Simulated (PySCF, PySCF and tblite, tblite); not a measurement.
**C5H2N2O2: a path driven as rotation about a bond, and NMR exchange**

How fast is rotation about a bond in C5H2N2O2 (`N#CC(=O)/C=C(/O)C#N`), and when do the exchanging lines merge?

Computed with tblite 0.8.0 (tight binding) and PySCF 2.14.0 (DFT, with response routines of our own); each step states its level. Atoms count from 0 throughout.

## Step 1: The molecule as given

11 atoms, charge 0, multiplicity 1; geometry from: force field or distance geometry start.

Bonds of the start (Å): C1–C2 1.44, C2–C4 1.50, C2–O3 1.23, C4–C5 1.34, C4–H9 1.09, C5–C7 1.44, C5–O6 1.39, C7–N8 1.15, N0–C1 1.18, O6–H10 0.98.

## Step 2: GFN2-xTB relaxation, start minimum

The job: settings as JSON, then the geometry in Å.

```
{"job": {"xc": "GFN2-xTB", "basis": "xTB", "kind": "relax"}, "charge": 0, "multiplicity": 1}
N      3.608800    -1.111900    -0.570900
C      2.632600    -0.499700    -0.337100
C      1.404200     0.193300    -0.034200
O      1.425500     1.379300     0.297500
C      0.118400    -0.558000    -0.166000
C     -1.110400    -0.065900     0.050700
O     -2.186100    -0.921700    -0.130600
C     -1.378600     1.281300     0.471200
N     -1.717900     2.331200     0.802000
H      0.217500    -1.593200    -0.480600
H     -3.008600    -0.431900     0.072000
```

Run with:

```bash
OMP_NUM_THREADS=1 python ens_run.py task.json out
```

One launch serves the whole session.

The log of the run:

```text
step      E/eV     max force
  0    -695.29213    3.697
  1    -694.97972   13.146
  2    -695.42832    1.639
  3    -695.44363    1.377
  4    -695.46817    1.097
  5    -695.46610    1.324
  6    -695.48560    0.388
  7    -695.49034    0.267
  8    -695.49467    0.238
  9    -695.49684    0.159
 10    -695.49905    0.125
 11    -695.50035    0.136
 12    -695.50200    0.152
 13    -695.50454    0.171
 14    -695.50789    0.181
 15    -695.51042    0.115
 16    -695.51141    0.059
 17    -695.51166    0.041
 18    -695.51179    0.037
 19    -695.51190    0.032
 20    -695.51202    0.033
 21    -695.51214    0.034
 22    -695.51227    0.033
 23    -695.51238    0.034
 24    -695.51248    0.032
 25    -695.51259    0.031
 26    -695.51272    0.033
 27    -695.51282    0.029
 28    -695.51287    0.018
 29    -695.51291    0.017
 30    -695.51295    0.021
 31    -695.51301    0.026
 32    -695.51307    0.022
 33    -695.51311    0.016
 34    -695.51313    0.011
 35    -695.51314    0.010
 36    -695.51315    0.009
 37    -695.51317    0.014
 38    -695.51319    0.017
 39    -695.51321    0.017
 40    -695.51324    0.018
 41    -695.51327    0.011
 42    -695.51328    0.004
 43    -695.51328    0.002
```

The energy fell by 0.221 eV, and the atoms moved 0.08 Å (root mean square).

## Step 3: Relaxed scan, rotation

The job: settings as JSON, then the geometry in Å.

```
{"job": {"xc": "GFN2-xTB", "basis": "xTB", "coordinate": [["t", [4, 5, 6, 10], 0.5], ["t", [7, 5, 6, 10], 0.5]], "kind": "drive"}, "charge": 0, "multiplicity": 1}
N      3.529618    -1.060565    -0.552309
C      2.566238    -0.489191    -0.320130
C      1.334225     0.230517    -0.025653
O      1.330821     1.393674     0.316125
C      0.151759    -0.604062    -0.190579
C     -1.087269    -0.109075     0.039372
O     -2.178744    -0.872869    -0.110601
C     -1.296712     1.242860     0.450435
N     -1.617637     2.291722     0.780334
H      0.265664    -1.631517    -0.499681
H     -2.992537    -0.388822     0.086725
```

The log of the run:

```text
point  coordinate     E/eV
  0    -75.300     -695.49464
  1    -60.600     -695.44347
  2    -45.700     -695.36639
  3    -30.700     -695.27766
  4    -15.500     -695.19890
  5     -0.100     -695.15677
  6     15.400     -695.17308
  7     30.700     -695.23918
  8     45.800     -695.33271
  9     60.700     -695.42247
 10     75.400     -695.48790
 11     90.000     -695.51068
```

The highest point is number 5, 7.8 kcal/mol above the first.

## Step 4: Nudged elastic band, leg 1

Changed since step 3:

```diff
@@ -1,2 +1,2 @@
-{"job": {"xc": "GFN2-xTB", "basis": "xTB", "coordinate": [["t", [4, 5, 6, 10], 0.5], ["t", [7, 5, 6, 10], 0.5]], "kind": "drive"}, "charge": 0, "multiplicity": 1}
+{"job": {"xc": "GFN2-xTB", "basis": "xTB", "kind": "neb"}, "charge": 0, "multiplicity": 1}
 N      3.529618    -1.060565    -0.552309
```

The log of the run:

```text
image   E - E0 / eV
  0       0.0000
  1       0.0574
  2       0.2300
  3       0.3578
  4       0.2055
  5       0.0371
  6       0.0016
```

The highest point is number 3, 8.3 kcal/mol above the first.

## Step 5: Saddle search, leg 1

The job: settings as JSON, then the geometry in Å.

```
{"job": {"xc": "GFN2-xTB", "basis": "xTB", "kind": "saddle"}, "charge": 0, "multiplicity": 1}
N      3.442849    -1.119933    -0.628014
C      2.504533    -0.516256    -0.375805
C      1.309364     0.254247    -0.058275
O      1.357352     1.430441     0.216779
C      0.085716    -0.552365    -0.118393
C     -1.115596    -0.032605     0.205231
O     -2.252735    -0.779360     0.242184
C     -1.273874     1.329028     0.612421
N     -1.518217     2.401807     0.929597
H      0.161648    -1.588251    -0.417426
H     -2.701039    -0.826753    -0.608298
```

The log of the run:

```text
step      E/eV     max force
  0    -695.15545   0.0183
  1    -695.15638   0.0746
  2    -695.15640   0.0067
  3    -695.15640   0.0075
  4    -695.15640   0.0010
lowest wavenumbers (cm-1): -562.6 34.0 95.8 143.0 150.4 212.6
```

Point group C1; 1 imaginary mode, 563i cm⁻¹, carried by H10, O6. Steps downhill from it reached both ends.

## Step 6: Shieldings, start: PBE0/pcSseg-1

The job: settings as JSON, then the geometry in Å.

```
{"job": {"kind": "nmr", "xc": "PBE0", "basis": "pcSseg-1", "pop": false}, "charge": 0, "multiplicity": 1}
N      3.529618    -1.060565    -0.552309
C      2.566238    -0.489191    -0.320130
C      1.334225     0.230517    -0.025653
O      1.330821     1.393674     0.316125
C      0.151759    -0.604062    -0.190579
C     -1.087269    -0.109075     0.039372
O     -2.178744    -0.872869    -0.110601
C     -1.296712     1.242860     0.450435
N     -1.617637     2.291722     0.780334
H      0.265664    -1.631517    -0.499681
H     -2.992537    -0.388822     0.086725
```

The log of the run:

```text
coarse grid: 10968 points
cycle   1  E = -450.7337285989  dE =  1.806e+00  |g| = 1.075e+00  |ddm| = 3.543e+00
cycle   2  E = -449.7700182664  dE =  9.637e-01  |g| = 2.424e+00  |ddm| = 3.422e+00
cycle   3  E = -450.9619567197  dE = -1.192e+00  |g| = 2.426e-01  |ddm| = 2.681e+00
cycle   4  E = -450.9700584871  dE = -8.102e-03  |g| = 1.409e-01  |ddm| = 2.804e-01
cycle   5  E = -450.9738542805  dE = -3.796e-03  |g| = 3.289e-02  |ddm| = 1.205e-01
cycle   6  E = -450.9740186654  dE = -1.644e-04  |g| = 1.779e-02  |ddm| = 3.204e-02
cycle   7  E = -450.9740844613  dE = -6.580e-05  |g| = 3.562e-03  |ddm| = 1.294e-02
cycle   8  E = -450.9740868262  dE = -2.365e-06  |g| = 1.262e-03  |ddm| = 3.206e-03
final grid: 111184 points
cycle   9  E = -451.0462876937  dE = -2.675e-06  |g| = 1.366e-02  |ddm| = 2.752e-02
cycle  10  E = -451.0461742663  dE =  1.134e-04  |g| = 2.792e-02  |ddm| = 3.320e-02
cycle  11  E = -451.0463219133  dE = -1.476e-04  |g| = 2.485e-03  |ddm| = 2.395e-02
cycle  12  E = -451.0463230730  dE = -1.160e-06  |g| = 4.740e-04  |ddm| = 2.248e-03
cycle  13  E = -451.0463231075  dE = -3.450e-08  |g| = 1.859e-04  |ddm| = 4.208e-04
cycle  14  E = -451.0463231136  dE = -6.103e-09  |g| = 1.018e-04  |ddm| = 1.997e-04
cycle  15  E = -451.0463231158  dE = -2.162e-09  |g| = 2.580e-05  |ddm| = 7.890e-05
cycle  16  E = -451.0463231159  dE = -1.365e-10  |g| = 7.102e-06  |ddm| = 2.504e-05
converged SCF energy = -451.0463231159

GIAO shielding tensors (ppm)
atom      isotropic    diamagn.    paramagn.     s11        s22        s33       span
  0 N      -45.001     338.074    -383.075   -213.776   -175.173    253.946    467.722
  1 C       67.378     261.704    -194.327    -50.769    -36.773    289.676    340.445
  2 C       18.218     243.568    -225.350    -93.672     47.594    100.734    194.406
  3 O     -304.541     399.607    -704.148   -869.515   -437.128    393.021   1262.536
  4 C       63.034     257.019    -193.986    -31.830     82.669    138.262    170.092
  5 C       39.356     248.678    -209.321    -55.517     53.688    119.898    175.415
  6 O      173.220     384.550    -211.330     79.803    203.347    236.510    156.707
  7 C       67.830     260.567    -192.738    -50.783    -40.060    294.333    345.116
  8 N      -78.473     338.526    -416.999   -235.555   -216.101    216.236    451.790
  9 H       24.950      31.332      -6.382     21.438     23.812     29.600      8.162
 10 H       26.350      28.561      -2.211     20.472     24.807     33.770     13.298
```

It took 15 s on 1 thread of Arm Neoverse V2, shared host; peak memory 0.74 GiB.

In short: HOMO -8.64 eV, LUMO -3.65 eV; dipole 5.12 D.

## Step 7: Shieldings, saddle of leg 1: PBE0/pcSseg-1

The job: settings as JSON, then the geometry in Å.

```
{"job": {"kind": "nmr", "xc": "PBE0", "basis": "pcSseg-1", "pop": false}, "charge": 0, "multiplicity": 1}
N      3.417251    -1.153644    -0.633488
C      2.499971    -0.520511    -0.376328
C      1.315865     0.267491    -0.058838
O      1.370161     1.445432     0.205351
C      0.091733    -0.539363    -0.112648
C     -1.114603    -0.028988     0.206086
O     -2.243862    -0.788549     0.234429
C     -1.286948     1.329258     0.617433
N     -1.535292     2.398831     0.941999
H      0.173660    -1.576684    -0.405487
H     -2.687935    -0.833272    -0.618509
```

The log of the run:

```text
coarse grid: 10968 points
cycle   1  E = -450.7151647523  dE =  1.790e+00  |g| = 1.093e+00  |ddm| = 3.515e+00
cycle   2  E = -449.7254602903  dE =  9.897e-01  |g| = 2.465e+00  |ddm| = 3.467e+00
cycle   3  E = -450.9500775472  dE = -1.225e+00  |g| = 2.450e-01  |ddm| = 2.694e+00
cycle   4  E = -450.9582346094  dE = -8.157e-03  |g| = 1.391e-01  |ddm| = 2.723e-01
cycle   5  E = -450.9619461773  dE = -3.712e-03  |g| = 3.719e-02  |ddm| = 1.236e-01
cycle   6  E = -450.9621882578  dE = -2.421e-04  |g| = 1.565e-02  |ddm| = 3.612e-02
cycle   7  E = -450.9622360454  dE = -4.779e-05  |g| = 4.034e-03  |ddm| = 1.263e-02
cycle   8  E = -450.9622390122  dE = -2.967e-06  |g| = 1.477e-03  |ddm| = 3.760e-03
final grid: 111184 points
cycle   9  E = -451.0349333739  dE = -7.674e-06  |g| = 1.246e-02  |ddm| = 2.807e-02
cycle  10  E = -451.0348404224  dE =  9.295e-05  |g| = 2.531e-02  |ddm| = 3.058e-02
cycle  11  E = -451.0349618441  dE = -1.214e-04  |g| = 2.514e-03  |ddm| = 2.194e-02
cycle  12  E = -451.0349630569  dE = -1.213e-06  |g| = 4.200e-04  |ddm| = 2.376e-03
cycle  13  E = -451.0349630813  dE = -2.440e-08  |g| = 2.164e-04  |ddm| = 3.860e-04
cycle  14  E = -451.0349630896  dE = -8.327e-09  |g| = 9.742e-05  |ddm| = 1.946e-04
cycle  15  E = -451.0349630916  dE = -1.957e-09  |g| = 1.110e-05  |ddm| = 7.428e-05
cycle  16  E = -451.0349630916  dE = -1.739e-11  |g| = 7.854e-06  |ddm| = 1.413e-05
converged SCF energy = -451.0349630916

GIAO shielding tensors (ppm)
atom      isotropic    diamagn.    paramagn.     s11        s22        s33       span
  0 N      -47.138     338.013    -385.152   -217.436   -175.781    251.801    469.236
  1 C       67.282     262.149    -194.866    -50.622    -36.623    289.091    339.713
  2 C       17.911     244.136    -226.225    -95.802     49.750     99.784    195.586
  3 O     -345.608     398.838    -744.446   -958.559   -472.445    394.179   1352.738
  4 C       48.964     258.764    -209.800    -59.338     76.088    130.143    189.481
  5 C       37.193     247.256    -210.063    -63.289     62.769    112.099    175.388
  6 O      230.252     384.970    -154.719    162.844    221.346    306.565    143.721
  7 C       67.392     260.025    -192.633    -47.662    -42.632    292.469    340.131
  8 N      -79.385     338.234    -417.619   -241.115   -207.892    210.851    451.966
  9 H       24.663      31.941      -7.278     20.260     23.829     29.899      9.639
 10 H       28.734      29.371      -0.637     21.933     24.129     40.141     18.209
```

Run time: 15 s. Hardware: 1 thread of Arm Neoverse V2, shared host; peak memory 0.76 GiB.

This run: HOMO -9.11 eV, LUMO -3.92 eV; dipole 4.95 D.

## Step 8: Shieldings, end: PBE0/pcSseg-1

The job: settings as JSON, then the geometry in Å.

```
{"job": {"kind": "nmr", "xc": "PBE0", "basis": "pcSseg-1", "pop": false}, "charge": 0, "multiplicity": 1}
N      3.310966    -1.208185    -0.716544
C      2.429075    -0.551786    -0.400163
C      1.283503     0.260276    -0.005813
O      1.402547     1.389815     0.412587
C      0.027892    -0.459579    -0.183586
C     -1.170781     0.093363     0.118220
O     -2.349360    -0.516384    -0.024996
C     -1.280118     1.423074     0.634500
N     -1.444260     2.475659     1.049649
H      0.076154    -1.468887    -0.571652
H     -2.248486    -1.413093    -0.375508
```

The log of the run:

```text
coarse grid: 10968 points
cycle   1  E = -450.7293246922  dE =  1.817e+00  |g| = 1.077e+00  |ddm| = 3.526e+00
cycle   2  E = -449.7216542447  dE =  1.008e+00  |g| = 2.466e+00  |ddm| = 3.639e+00
cycle   3  E = -450.9618000878  dE = -1.240e+00  |g| = 2.323e-01  |ddm| = 2.861e+00
cycle   4  E = -450.9691403736  dE = -7.340e-03  |g| = 1.364e-01  |ddm| = 2.600e-01
cycle   5  E = -450.9726341315  dE = -3.494e-03  |g| = 3.694e-02  |ddm| = 1.167e-01
cycle   6  E = -450.9728594212  dE = -2.253e-04  |g| = 1.753e-02  |ddm| = 3.501e-02
cycle   7  E = -450.9729230623  dE = -6.364e-05  |g| = 3.462e-03  |ddm| = 1.275e-02
cycle   8  E = -450.9729252366  dE = -2.174e-06  |g| = 1.304e-03  |ddm| = 3.218e-03
final grid: 111184 points
cycle   9  E = -451.0446734571  dE = -1.982e-06  |g| = 1.384e-02  |ddm| = 2.798e-02
cycle  10  E = -451.0445534951  dE =  1.200e-04  |g| = 2.859e-02  |ddm| = 3.444e-02
cycle  11  E = -451.0447086370  dE = -1.551e-04  |g| = 2.379e-03  |ddm| = 2.504e-02
cycle  12  E = -451.0447097160  dE = -1.079e-06  |g| = 5.047e-04  |ddm| = 2.237e-03
cycle  13  E = -451.0447097549  dE = -3.882e-08  |g| = 2.154e-04  |ddm| = 4.890e-04
cycle  14  E = -451.0447097635  dE = -8.666e-09  |g| = 1.010e-04  |ddm| = 2.070e-04
cycle  15  E = -451.0447097656  dE = -2.049e-09  |g| = 2.519e-05  |ddm| = 8.281e-05
cycle  16  E = -451.0447097657  dE = -1.307e-10  |g| = 8.748e-06  |ddm| = 2.687e-05
converged SCF energy = -451.0447097657

GIAO shielding tensors (ppm)
atom      isotropic    diamagn.    paramagn.     s11        s22        s33       span
  0 N      -42.961     338.451    -381.413   -211.999   -173.467    256.582    468.581
  1 C       67.321     262.531    -195.210    -51.246    -36.380    289.589    340.835
  2 C       20.168     243.681    -223.513    -93.305     54.112     99.697    193.003
  3 O     -310.803     398.940    -709.743   -884.630   -442.726    394.946   1279.577
  4 C       65.485     262.115    -196.629    -30.202     96.706    129.953    160.155
  5 C       37.461     249.227    -211.766    -65.992     59.727    118.648    184.640
  6 O      182.811     383.648    -200.836     99.735    201.026    247.672    147.937
  7 C       70.122     259.019    -188.897    -42.698    -39.035    292.099    334.797
  8 N      -80.744     338.149    -418.893   -242.782   -225.194    225.745    468.527
  9 H       25.409      33.428      -8.019     21.662     24.171     30.394      8.732
 10 H       26.214      30.673      -4.459     20.042     24.707     33.894     13.852
```

It took 16 s on 1 thread of Arm Neoverse V2, shared host; peak memory 0.82 GiB.

In short: HOMO -8.73 eV, LUMO -3.62 eV; dipole 5.68 D.

## Step 9: The path in numbers

The job: settings as JSON, then the geometry in Å.

```
{"job": {"smiles": "N#CC(=O)C=C(O)C#N", "charge": 0, "mult": 1, "motion": "rotation", "what": "enol ether", "atoms": [5, 6], "drives": [{"terms": [["t", [4, 5, 6, 10], 0.5], ["t", [7, 5, 6, 10], 0.5]], "by": 180, "n": 12}], "study": "path", "level": {"kind": "nmr", "xc": "PBE0", "basis": "pcSseg-1"}, "fields": [90, 200, 800], "first": 3, "seed": 697, "kind": "path"}, "charge": 0, "multiplicity": 1}
N      3.529618    -1.060565    -0.552309
C      2.566238    -0.489191    -0.320130
C      1.334225     0.230517    -0.025653
O      1.330821     1.393674     0.316125
C      0.151759    -0.604062    -0.190579
C     -1.087269    -0.109075     0.039372
O     -2.178744    -0.872869    -0.110601
C     -1.296712     1.242860     0.450435
N     -1.617637     2.291722     0.780334
H      0.265664    -1.631517    -0.499681
H     -2.992537    -0.388822     0.086725
```

The log of the run:

```text
stationary points (kcal/mol above the start)
  n  kind          group   xTB      DFT    lowest mode
  0  minimum      Cs       0.00     0.00      42.3
  1  saddle       C1       8.23     7.15    -562.6
  2  minimum      Cs       0.04     1.02      41.2

GFN2-xTB energies: T/K, barrier G, reaction G (kcal/mol), k forward, k back (1/s)
 150.00     7.33     0.16        133        230
 200.00     7.32     0.17   8.33e+04   1.28e+05
 250.00     7.33     0.18    4.1e+06    5.9e+06
 298.15     7.34     0.19   5.17e+07   7.14e+07
 350.00     7.37     0.20   3.67e+08   4.92e+08
 400.00     7.40     0.22   1.51e+09   1.98e+09
 500.00     7.49     0.25    1.1e+10   1.42e+10

PBE0/pcSseg-1 + D3(BJ) energies: T/K, barrier G, reaction G (kcal/mol), k forward, k back (1/s)
 150.00     6.25     1.14   4.89e+03   2.27e+05
 200.00     6.25     1.15   1.25e+06   2.25e+07
 250.00     6.25     1.16   3.57e+07   3.69e+08
 298.15     6.27     1.17   3.18e+08   2.29e+09
 350.00     6.29     1.18   1.72e+09   9.44e+09
 400.00     6.33     1.20   5.84e+09   2.63e+10
 500.00     6.42     1.23   3.26e+10   1.12e+11
```

Barriers by level (kcal/mol; entropies in cal/(mol K)). Zero-point and thermal terms come from xTB in every row. ΔG‡ leaves symmetry out; the rate counts equivalent paths (a factor of 2); effective ΔG‡, where given, is the barrier that would give that rate by Eyring's equation alone:

| level | ΔE‡ | with zero-point | ΔH‡ | ΔS‡ | ΔG‡ (298 K) | ΔE of reaction | k at 298 K (1/s) | effective ΔG‡ |
| --- | --- | --- | --- | --- | --- | --- | --- | --- |
| GFN2-xTB | 8.23 | 7.35 | 7.23 | -0.4 | 7.34 | 0.04 | 5.2e+07 | 6.93 |
| PBE0/pcSseg-1 + D3(BJ) | 7.15 | 6.28 | 6.15 | -0.4 | 6.27 | 1.02 | 3.2e+08 | 5.85 |

Sites that the driver pairs across this motion, and where their lines would merge (no couplings; faster rotations or exchange between molecules can average them sooner):

| nucleus | sites: shielding (ppm) | proton frequency (MHz) | spread (Hz) | coalescence (K) | lines at 298 K |
| --- | --- | --- | --- | --- | --- |
| $^{17}$O | O6: 173.2; O6 (end): 182.8 | 800 | 1041 | not given | – |
| $^{17}$O | O3: -304.5; O3 (end): -310.8 | 800 | 680 | not given | – |
| $^{13}$C | C4: 63.0; C4 (end): 65.5 | 800 | 493 | not given | – |
| $^{13}$C | C7: 67.8; C7 (end): 70.1 | 800 | 461 | not given | – |
| $^{13}$C | C2: 18.2; C2 (end): 20.2 | 800 | 392 | not given | – |
| $^{13}$C | C5: 39.4; C5 (end): 37.5 | 800 | 381 | not given | – |
| $^{1}$H | H9: 24.95; H9 (end): 25.41 | 800 | 367 | not given | – |
| $^{15}$N | N8: -78.5; N8 (end): -80.7 | 800 | 184 | not given | – |

A dash: the driver gave no coalescence for this row (it judged the minor form too scarce).

Rows that set an atom against itself at the end compare its shielding in the two forms.

Lines of quadrupolar nuclei are broad, so their coalescence could hardly be seen.

## Step 10: Shieldings, start: PBE0/def2-SVP

The job: settings as JSON, then the geometry in Å.

```
{"job": {"kind": "nmr", "xc": "PBE0", "basis": "def2-SVP", "pop": false}, "charge": 0, "multiplicity": 1}
N      3.529618    -1.060565    -0.552309
C      2.566238    -0.489191    -0.320130
C      1.334225     0.230517    -0.025653
O      1.330821     1.393674     0.316125
C      0.151759    -0.604062    -0.190579
C     -1.087269    -0.109075     0.039372
O     -2.178744    -0.872869    -0.110601
C     -1.296712     1.242860     0.450435
N     -1.617637     2.291722     0.780334
H      0.265664    -1.631517    -0.499681
H     -2.992537    -0.388822     0.086725
```

The log of the run:

```text
coarse grid: 10968 points
cycle   1  E = -450.4335115711  dE =  1.753e+00  |g| = 1.075e+00  |ddm| = 4.370e+00
cycle   2  E = -449.4385932955  dE =  9.949e-01  |g| = 2.427e+00  |ddm| = 4.340e+00
cycle   3  E = -450.6714636101  dE = -1.233e+00  |g| = 2.349e-01  |ddm| = 3.380e+00
cycle   4  E = -450.6795108608  dE = -8.047e-03  |g| = 1.364e-01  |ddm| = 3.538e-01
cycle   5  E = -450.6832864390  dE = -3.776e-03  |g| = 3.044e-02  |ddm| = 1.406e-01
cycle   6  E = -450.6834292103  dE = -1.428e-04  |g| = 1.720e-02  |ddm| = 3.441e-02
cycle   7  E = -450.6834932208  dE = -6.401e-05  |g| = 3.224e-03  |ddm| = 1.469e-02
cycle   8  E = -450.6834952232  dE = -2.002e-06  |g| = 1.206e-03  |ddm| = 4.074e-03
final grid: 111184 points
cycle   9  E = -450.7543757006  dE = -1.340e-06  |g| = 1.247e-02  |ddm| = 3.153e-02
cycle  10  E = -450.7542750892  dE =  1.006e-04  |g| = 2.557e-02  |ddm| = 3.962e-02
cycle  11  E = -450.7544065839  dE = -1.315e-04  |g| = 2.207e-03  |ddm| = 2.867e-02
cycle  12  E = -450.7544075638  dE = -9.799e-07  |g| = 4.010e-04  |ddm| = 2.597e-03
cycle  13  E = -450.7544075914  dE = -2.759e-08  |g| = 1.608e-04  |ddm| = 4.945e-04
cycle  14  E = -450.7544075965  dE = -5.150e-09  |g| = 7.735e-05  |ddm| = 2.100e-04
cycle  15  E = -450.7544075978  dE = -1.232e-09  |g| = 2.428e-05  |ddm| = 7.014e-05
cycle  16  E = -450.7544075979  dE = -1.324e-10  |g| = 5.343e-06  |ddm| = 2.596e-05
converged SCF energy = -450.7544075979

GIAO shielding tensors (ppm)
atom      isotropic    diamagn.    paramagn.     s11        s22        s33       span
  0 N      -17.195     325.705    -342.900   -174.635   -136.819    259.869    434.503
  1 C       86.246     274.765    -188.519    -21.529     -7.559    287.826    309.355
  2 C       32.412     253.296    -220.883    -68.212     50.530    114.918    183.130
  3 O     -265.633     393.388    -659.021   -826.190   -380.816    410.107   1236.297
  4 C       78.202     258.516    -180.314    -10.769     93.489    151.886    162.655
  5 C       55.906     251.511    -195.605    -32.563     67.236    133.045    165.608
  6 O      194.235     378.336    -184.101    100.458    218.912    263.335    162.878
  7 C       86.890     275.541    -188.650    -21.202    -10.441    292.315    313.516
  8 N      -46.355     325.537    -371.891   -194.015   -172.049    227.000    421.016
  9 H       25.252      33.874      -8.621     21.532     24.262     29.963      8.431
 10 H       26.901      29.331      -2.430     21.141     25.539     34.023     12.882
```

Wall time 12 s (1 thread of Arm Neoverse V2, shared host); peak memory 0.72 GiB.

Key values: HOMO -8.47 eV, LUMO -3.47 eV; dipole 5.04 D.

(Part 1 of 2 ends here.)
